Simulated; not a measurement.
# Cu: a trial structure relaxed, part 3 of 3

Aim: relax Cu from this start, diamond type (Fd-3m, No. 227), and see where it ends.

DFT r2SCAN, scalar-relativistic, plane waves, PAW. Earlier steps stand in the parts before.

## 4. Full relaxation

The input, input.yaml:

```yaml
crystal:
  lattice:
    - [0.0, 2.626368068, 2.626368068]
    - [2.626368068, 0.0, 2.626368068]
    - [2.626368068, 2.626368068, 0.0]
  atoms:
    - { symbol: Cu, position: [0.0, 0.0, 0.0] }
    - { symbol: Cu, position: [0.25, 0.25, 0.25] }
basis:
  ecutwfc: 500
kpoints:
  mp_grid: { grid: [18, 18, 18] }
hamiltonian:
  xc: r2scan
scf:
  occupations: { method: gaussian, width: 0.1 }
output:
  forces: true
  stress: true
  eigenvalues: true
relax:
  adjacent_minimum: "off"
  f_tol: 0.01
  max_steps: 80
  cell: { stress_tol: 0.05 }
```

The program printed:

```text
Warning: RAYON_NUM_THREADS=1 ignored (pool sized by the plan → 1); use --threads N
Engine: dft, aarch64-unknown-linux-gnu
Pseudopotentials: kind: paw
Pseudopotential: Cu, paw, valence charge 19, recommended cutoff 500 eV (meta_gga), Cu.paw
Functional definition: r2SCAN
  parameter k0 = 0.174
  parameter k1 = 0.065
  parameter a1 = 4.9479
  exchange = r2scan_x(k0 = k0, k1 = k1, a1 = a1)
  correlation = r2scan_c
Crystal: 2 atoms, lattice volume = 36.232 Å³
Basis set: ecut = 500 eV, 941 PW (Γ), exchange–correlation on 120×120×120 points (64 copies of the dense FFT grid, shifted against one another)
Bands: 23, of which v1, the nominal top of the filled ones, is band 19 counted from 1 (18 counted from 0)
Symmetry: 48 space group operations
Space group: Fd-3m (ITA 227), of the structure as read, at distance tolerance 3.3e-5 Å
k-points: 195 of 5832
Non-local potential: Cu, projectors of the file, l = 0: 3, l = 1: 2, l = 2: 3, l = 3: 1
PAW form: soft (Blöchl's): semilocal exchange-correlation on the pseudo side does not see the compensation charge
PAW frozen core: Cu, regenerated for the run's functional (the file was generated under x = pbe(κ = 0.804, μ = 0.2195149727645171), c = pbe(β = 0.06672455060314922))
PAW one-centre angular grid: Cu, 590 points (default); XC on 160 Gauss nodes
Initial density: superposition of atomic densities (neutral atoms: chi_scale 0, normalization atom), corrected by the library's trained network
Initial wavefunctions: pseudopotential atomic-orbital guess
Functional: x = r2scan, c = r2scan; τ floored in thin density (d = 2e-4 eV/Å³)
SCF iter   1: F=—  HF=-13260.285768 eV  |F-HF|=—  |Δ(HF+E_count)|=         —  Δρ=4.07e-2  dr2=3.58e-1  dr2_τ=3.36e-3  ethr=1.77e-3  ⟨swp⟩=5.0  Hψ=17006  notcnv=0
preconditioner: auto → Kerker (q_TF=auto, 2.750 Å⁻¹)  [metal: Δε(μ)=0.012 eV  Ē_g=8.670 eV  σ=0.100 eV  W_gap=0.06  n_scr=14 (ndim 8)  ℏωp=28.9 eV  f_vac=0.118  D(μ)=0.79/eV (n_scr^D=0)]
SCF iter   2: F=—  HF=-13260.256193 eV  |F-HF|=—  |Δ(HF+E_count)|=   2.96e-2  Δρ=1.86e-2  dr2=5.05e-2  dr2_τ=3.35e-3  ethr=9.43e-4  ⟨swp⟩=2.1  Hψ=8856  notcnv=0  defer=2
preconditioner: auto → LDOS  [metal: Δε(μ)=0.023 eV  Ē_g=8.323 eV  σ=0.100 eV  W_gap=0.13  n_scr=14 (ndim 8)  ℏωp=28.9 eV  f_vac=0.116  D(μ)=0.87/eV (n_scr^D=8)  β→1.0]
SCF iter   3: F=—  HF=-13260.229106 eV  |F-HF|=—  |Δ(HF+E_count)|=   2.71e-2  Δρ=1.12e-2  dr2=3.04e-2  dr2_τ=1.54e-4  ethr=1.33e-4  ⟨swp⟩=2.0  Hψ=8966  notcnv=0  defer=2
SCF iter   4: F=—  HF=-13260.223078 eV  |F-HF|=—  |Δ(HF+E_count)|=   6.03e-3  Δρ=1.87e-3  dr2=1.03e-3  dr2_τ=2.64e-5  ethr=7.99e-5  ⟨swp⟩=1.5  Hψ=6031  notcnv=0  defer=2
SCF iter   5: F=—  HF=-13260.223115 eV  |F-HF|=—  |Δ(HF+E_count)|=   3.73e-5  Δρ=6.43e-4  dr2=1.21e-4  dr2_τ=9.52e-7  ethr=2.72e-6  ⟨swp⟩=2.2  Hψ=6391  notcnv=0  defer=2
SCF iter   6: F=—  HF=-13260.223100 eV  |F-HF|=—  |Δ(HF+E_count)|=   1.50e-5  Δρ=6.45e-5  dr2=1.18e-6  dr2_τ=7.66e-9  ethr=3.18e-7  ⟨swp⟩=2.0  Hψ=6304  notcnv=0  defer=2
SCF iter   7: F=—  HF=-13260.223094 eV  |F-HF|=—  |Δ(HF+E_count)|=   6.43e-6  Δρ=1.46e-5  dr2=4.95e-8  dr2_τ=2.54e-10  ethr=2.63e-10  ⟨swp⟩=5.0  Hψ=18176  notcnv=0
SCF iter   8: F=-13260.223094 eV  HF=-13260.223094 eV  |F-HF|=7.28e-12  |Δ(HF+E_count)|=   8.69e-9  Δρ=3.07e-7  dr2=2.23e-11  dr2_τ=7.71e-13  ethr=1.30e-10  ⟨swp⟩=2.0  Hψ=14668  notcnv=0
SCF 1 converged in 8 iterations: F = -13260.223094 eV  dr2 = 2.23e-11
relax step   1: F+E_penalty+E_count = -13260.22309364 eV  Δ(F+E_penalty+E_count) = +0.000e0 eV  max|allowed force component| = 6.939e-18 eV/Å  Δτ_max = 0.0000 Å  P = -0.138 GPa  Ω = 36.232 Å³  (8 SCF iters, dr2 threshold 1.00e-7 eV, accepted)
Crystal: 2 atoms, lattice volume = 36.202 Å³
Initial density: handed on by an earlier stage of this run
Initial wavefunctions: those handed on with the density
iter 1 solved again at ethr=6.17e-8 eV; its pass at ethr=3.10e-3 eV (dr2=2.34e-5 eV) is discarded
SCF iter   1: F=—  HF=-13260.223108 eV  |F-HF|=—  |Δ(HF+E_count)|=         —  Δρ=3.06e-4  dr2=2.11e-5  dr2_τ=1.54e-5  ethr=6.17e-8  ⟨swp⟩=1.8  Hψ=18036  notcnv=0
preconditioner: auto → Kerker (q_TF=auto, 2.750 Å⁻¹)  [metal: Δε(μ)=0.006 eV  Ē_g=8.396 eV  σ=0.100 eV  W_gap=0.04  n_scr=14 (ndim 8)  ℏωp=28.9 eV  f_vac=0.126  D(μ)=0.83/eV (n_scr^D=0)]
SCF iter   2: F=—  HF=-13260.223134 eV  |F-HF|=—  |Δ(HF+E_count)|=   2.64e-5  Δρ=2.66e-4  dr2=1.18e-5  dr2_τ=1.78e-7  ethr=5.55e-8  ⟨swp⟩=2.5  Hψ=7486  notcnv=0
SCF iter   3: F=—  HF=-13260.223131 eV  |F-HF|=—  |Δ(HF+E_count)|=   3.57e-6  Δρ=3.05e-5  dr2=1.13e-7  dr2_τ=2.00e-9  ethr=3.11e-8  ⟨swp⟩=2.0  Hψ=6494  notcnv=0
SCF iter   4: F=—  HF=-13260.223131 eV  |F-HF|=—  |Δ(HF+E_count)|=   5.04e-8  Δρ=1.14e-5  dr2=5.88e-8  dr2_τ=6.17e-10  ethr=1.25e-10  ⟨swp⟩=5.0  Hψ=18028  notcnv=0
SCF iter   5: F=—  HF=-13260.223131 eV  |F-HF|=—  |Δ(HF+E_count)|=   7.91e-8  Δρ=2.60e-5  dr2=1.13e-7  dr2_τ=2.62e-10  ethr=1.25e-10  ⟨swp⟩=4.0  Hψ=14810  notcnv=0
SCF iter   6: F=-13260.223131 eV  HF=-13260.223131 eV  |F-HF|=2.67e-8  |Δ(HF+E_count)|=   6.76e-9  Δρ=1.39e-5  dr2=3.46e-8  dr2_τ=3.01e-10  ethr=1.25e-10  ⟨swp⟩=2.0  Hψ=14641  notcnv=0
SCF 2 converged in 6 iterations: F = -13260.223131 eV  dr2 = 3.46e-8
relax step   2: F+E_penalty+E_count = -13260.22313073 eV  Δ(F+E_penalty+E_count) = -3.709e-5 eV  max|allowed force component| = 1.110e-16 eV/Å  Δτ_max = 0.0000 Å  P = -0.081 GPa  Ω = 36.202 Å³  energy of the carried Pulay correction = +1.597e-5 eV  (6 SCF iters, dr2 threshold 4.76e-8 eV, accepted)
Crystal: 2 atoms, lattice volume = 36.157 Å³
iter 1 solved again at ethr=1.21e-7 eV; its pass at ethr=3.10e-3 eV (dr2=4.60e-5 eV) is discarded
SCF iter   1: F=—  HF=-13260.223115 eV  |F-HF|=—  |Δ(HF+E_count)|=         —  Δρ=4.27e-4  dr2=4.13e-5  dr2_τ=3.21e-5  ethr=1.21e-7  ⟨swp⟩=2.0  Hψ=18210  notcnv=0
preconditioner: auto → Kerker (q_TF=auto, 2.751 Å⁻¹)  [metal: Δε(μ)=0.006 eV  Ē_g=8.402 eV  σ=0.100 eV  W_gap=0.03  n_scr=14 (ndim 8)  ℏωp=29.0 eV  f_vac=0.125  D(μ)=0.83/eV (n_scr^D=0)]
SCF iter   2: F=—  HF=-13260.223177 eV  |F-HF|=—  |Δ(HF+E_count)|=   6.18e-5  Δρ=3.77e-4  dr2=2.37e-5  dr2_τ=3.45e-7  ethr=1.09e-7  ⟨swp⟩=2.5  Hψ=7492  notcnv=0
SCF iter   3: F=—  HF=-13260.223166 eV  |F-HF|=—  |Δ(HF+E_count)|=   1.12e-5  Δρ=4.67e-5  dr2=2.61e-7  dr2_τ=3.97e-9  ethr=6.23e-8  ⟨swp⟩=2.0  Hψ=6492  notcnv=0
SCF iter   4: F=—  HF=-13260.223165 eV  |F-HF|=—  |Δ(HF+E_count)|=   9.76e-7  Δρ=1.67e-5  dr2=1.21e-7  dr2_τ=1.27e-9  ethr=6.87e-10  ⟨swp⟩=2.0  Hψ=8194  notcnv=0
SCF iter   5: F=—  HF=-13260.223165 eV  |F-HF|=—  |Δ(HF+E_count)|=   1.73e-7  Δρ=3.81e-5  dr2=2.47e-7  dr2_τ=5.89e-10  ethr=3.18e-10  ⟨swp⟩=2.0  Hψ=7644  notcnv=0
SCF iter   6: F=—  HF=-13260.223165 eV  |F-HF|=—  |Δ(HF+E_count)|=   1.76e-8  Δρ=1.88e-5  dr2=6.39e-8  dr2_τ=5.08e-10  ethr=3.18e-10  ⟨swp⟩=2.4  Hψ=6665  notcnv=0
SCF iter   7: F=-13260.223165 eV  HF=-13260.223165 eV  |F-HF|=1.27e-10  |Δ(HF+E_count)|=   6.26e-9  Δρ=7.70e-7  dr2=1.98e-10  dr2_τ=1.50e-11  ethr=4.36e-11  ⟨swp⟩=2.8  Hψ=15633  notcnv=0
SCF 3 converged in 7 iterations: F = -13260.223165 eV  dr2 = 1.98e-10
relax step   3: F+E_penalty+E_count = -13260.22316509 eV  Δ(F+E_penalty+E_count) = -3.437e-5 eV  max|allowed force component| = 7.864e-17 eV/Å  Δτ_max = 0.0000 Å  P = -0.000 GPa  Ω = 36.157 Å³  energy of the carried Pulay correction = +3.895e-5 eV  (7 SCF iters, dr2 threshold 1.66e-8 eV, accepted)
Initial wavefunctions: pseudopotential atomic-orbital guess (no wavefunctions were taken with the density)
iter 1 solved again at ethr=1.26e-8 eV; its pass at ethr=3.10e-3 eV (dr2=4.77e-6 eV) is discarded
SCF iter   1: F=—  HF=-13260.223126 eV  |F-HF|=—  |Δ(HF+E_count)|=         —  Δρ=5.01e-6  dr2=3.05e-9  dr2_τ=4.22e-9  ethr=1.26e-8  ⟨swp⟩=3.2  Hψ=29762  notcnv=0
preconditioner: auto → Kerker (q_TF=auto, 2.751 Å⁻¹)  [metal: Δε(μ)=0.006 eV  Ē_g=8.404 eV  σ=0.100 eV  W_gap=0.04  n_scr=14 (ndim 8)  ℏωp=29.0 eV  f_vac=0.125  D(μ)=0.82/eV (n_scr^D=0)]
SCF iter   2: F=—  HF=-13260.223122 eV  |F-HF|=—  |Δ(HF+E_count)|=   3.93e-6  Δρ=6.97e-6  dr2=9.61e-9  dr2_τ=3.96e-10  ethr=8.04e-12  ⟨swp⟩=2.0  Hψ=8172  notcnv=0
SCF iter   3: F=—  HF=-13260.223122 eV  |F-HF|=—  |Δ(HF+E_count)|=  6.57e-10  Δρ=2.51e-6  dr2=7.69e-10  dr2_τ=1.31e-10  ethr=8.04e-12  ⟨swp⟩=2.0  Hψ=8192  notcnv=0
SCF iter   4: F=—  HF=-13260.223122 eV  |F-HF|=—  |Δ(HF+E_count)|=  8.24e-10  Δρ=3.68e-7  dr2=4.61e-11  dr2_τ=9.17e-13  ethr=2.02e-12  ⟨swp⟩=2.0  Hψ=8059  notcnv=0
SCF iter   5: F=—  HF=-13260.223122 eV  |F-HF|=—  |Δ(HF+E_count)|=  1.73e-10  Δρ=3.86e-7  dr2=2.86e-11  dr2_τ=4.40e-13  ethr=1.00e-12  ⟨swp⟩=5.1  Hψ=18573  notcnv=0
SCF iter   6: F=-13260.223122 eV  HF=-13260.223122 eV  |F-HF|=5.46e-12  |Δ(HF+E_count)|=  5.46e-12  Δρ=1.43e-7  dr2=5.54e-12  dr2_τ=4.71e-14  ethr=1.00e-12  ⟨swp⟩=5.0  Hψ=18199  notcnv=0
SCF 4 converged in 6 iterations: F = -13260.223122 eV  dr2 = 5.54e-12
relax step   4: F+E_penalty+E_count = -13260.22312160 eV  Δ(F+E_penalty+E_count) = +4.349e-5 eV  max|allowed force component| = 8.327e-17 eV/Å  Δτ_max = 0.0000 Å  P = -0.002 GPa  Ω = 36.157 Å³  stress off target by 1.82e-3 GPa  SCF on the basis re-selected at this cell (its energy is not comparable with the rows above)  (6 SCF iters)
basis re-selected at this cell: Δ(F+E_penalty+E_count) = +4.349e-5 eV, ΔP = -0.001 GPa vs the last step (what re-selecting the basis moved, of the pressure what is left beyond the Pulay correction that the steps carried, after the strain that the cell walked since its last selection, with what the two solves' SCF thresholds leave and, on support functions, any second-order correction that the steps lacked; it is no measure of the basis error at this ecutwfc). This SCF's stress stands 1.82e-3 GPa from its target on what of the cell is left free (relax.cell.stress_tol is 5.00e-2 GPa) and its largest allowed force component is 8.33e-17 eV/Å (relax.f_tol is 1.00e-2 eV/Å): within both
SCF converged after 6 iterations
Free energy (F): -13260.223122 eV
Harris-Foulkes:  -13260.223122 eV  (|F-HF|=5.46e-12)
Internal energy: -13260.219003 eV  (E = F + TS)
E sigma→0 (E₀):  -13260.221062 eV
Entropy (-TS):   -0.004119 eV (-2.059 meV/atom)
Fermi energy:    9.101807 eV
--- Per-component energies (eV) ---
  E_band       = -1037.038264
  E_kinetic    = 599.348953
  E_local      = -10378.461157  (includes V_loc(G=0)·N_el)
  E_nonlocal   = 799.048367
  E_hartree    = 4583.169627
  E_xc         = -163.927609
  E_vxc        = -244.090232  (∫ρ·V_xc dr)
  E_paw        = -3364.161273  (= ΣΔE_a)
  E_vpaw       = -997.002009  (= ΣTr[D̂ρ^β])
  E_aug_tail   = 0.000290  (compensation charges beyond the density's cutoff)
  E_vtau       = 17.777969  (kinetic-family band-sum trace: ∫τ·v_τ [+ j·A + Jᵃ·Aᵃ] dr)
  E_ewald      = -5334.633984
  E_core_change = -0.602216  (= ΣΔE_core)
  E_smearing   = -0.004119  (= −TS)
  E_closure    = 0.000000  (closes the sum)
  Σ components = -13260.223122   (vs F -13260.223122, Δ=0.00e0)
--- Forces (eV/Å), atoms counted from 1 ---
  atom   1  Cu    -0.00000000    -0.00000000    -0.00000000
  atom   2  Cu     0.00000000     0.00000000     0.00000000
  max |Σ_I F_I| component: 4.63e-17 eV/Å
--- Stress (GPa, compression-positive) ---
       -0.001824       0.000000       0.000000
        0.000000      -0.001824       0.000000
        0.000000       0.000000      -0.001824
  P = ⅓ Tr σ = -0.0018 GPa (-0.018 kbar)
--- Band table (eV; the first three rows and the last of 195) ---
  k-point 0: bands = ["-106.9082", "-106.8614", "-62.7810", "-62.7810", "-62.7810", "-62.6667", "-62.6667", "-62.6667", "2.3385", "5.8206", "5.8206", "5.8206", "5.8224", "5.8224", "7.0571", "7.0571", "7.0571", "7.7451", "7.7451", "19.5946", "19.5946", "19.5946", "20.4482"]
  k-point 1: bands = ["-106.9079", "-106.8617", "-62.7814", "-62.7814", "-62.7808", "-62.6670", "-62.6664", "-62.6664", "2.3909", "5.7633", "5.7633", "5.8221", "5.8888", "5.8888", "7.0451", "7.0543", "7.0543", "7.7460", "7.7460", "18.4975", "19.2527", "19.2527", "20.8243"]
  k-point 2: bands = ["-106.9072", "-106.8625", "-62.7823", "-62.7823", "-62.7802", "-62.6677", "-62.6655", "-62.6655", "2.5468", "5.7191", "5.7191", "5.8274", "5.9580", "5.9580", "7.0109", "7.0483", "7.0483", "7.7479", "7.7479", "16.9551", "18.7212", "18.7212", "21.1654"]
  k-point 194: bands = ["-106.8848", "-106.8848", "-62.8013", "-62.8013", "-62.7244", "-62.7244", "-62.6470", "-62.6470", "5.4910", "5.4910", "5.9235", "5.9235", "6.4288", "6.4288", "6.6928", "6.6928", "7.9012", "7.9012", "9.7733", "9.7733", "11.4069", "11.4069", "21.5396"]
--- Relaxed structure (3 steps of the walk, 3 accepted, 1 SCFs on fresh bases) ---
  F+E_penalty+E_count = -13260.22312160 eV   max|allowed force component| = 8.327e-17 eV/Å   (the final SCF, on the basis selected at the relaxed cell)
  cell:  # Å, volume = 36.1572 Å³
    - [3.948913325494081e-34, 2.6245513394409383, 2.6245513394409383]
    - [2.6245513394409383, -6.5284454171474755e-34, 2.6245513394409383]
    - [2.6245513394409383, 2.6245513394409383, 1.0095205840174387e-33]
  atoms:
    - { symbol: Cu, position: [-5.117860757589206e-35, 2.2915794436966597e-36, 2.2915794436966597e-36] }
    - { symbol: Cu, position: [0.25, 0.25, 0.25] }
```

It took 75 s on 1 thread of an Arm CPU, shared host; peak memory 0.56 GiB.

Step by step:

```csv
step,E - E(step 1) (eV/cell),largest force component (eV/Å),pressure (GPa),volume (Å³)
1,0.0000,0.0000,-0.14,36.23
2,0.0000,0.0000,-0.08,36.20
3,-0.0001,0.0000,0.00,36.16
4,0.0000,0.0000,0.00,36.16
```

Step 1 is the start. Step 4 repeats the geometry before it on a plane-wave basis chosen anew for that cell, so its energy need not be comparable with the rows above.

Lengths and angles in the start's conventional setting:

|  | before | after | change |
| --- | --- | --- | --- |
| a (Å) | 5.253 | 5.249 | -0.1 % |
| b (Å) | 5.253 | 5.249 | -0.1 % |
| c (Å) | 5.253 | 5.249 | -0.1 % |
| volume (Å³/atom) | 18.12 | 18.08 | -0.2 % |
| shortest distance (Å) | 2.275 | 2.273 | -0.1 % |
| space group (0.01 Å) | Fd-3m | Fd-3m | same |

Forces and stress were held to the start's 48 operations: a distortion of lower symmetry was not tested.

## 5. Results

The summary covers parts 1 to 3. Changes of volume or cell count from the first structure of part 1.

| quantity | value |
| --- | --- |
| cell (conventional) | a = 5.249 Å, b = 5.249 Å, c = 5.249 Å, α = 90.00°, β = 90.00°, γ = 90.00° |
| space group | Fd-3m (No. 227) |
| volume | 18.08 Å³/atom |
| gap on the mesh | none (metal) |

**Reading.** The space group stayed Fd-3m, and from the first guess the volume went from 13.08 to 18.08 Å³/atom.
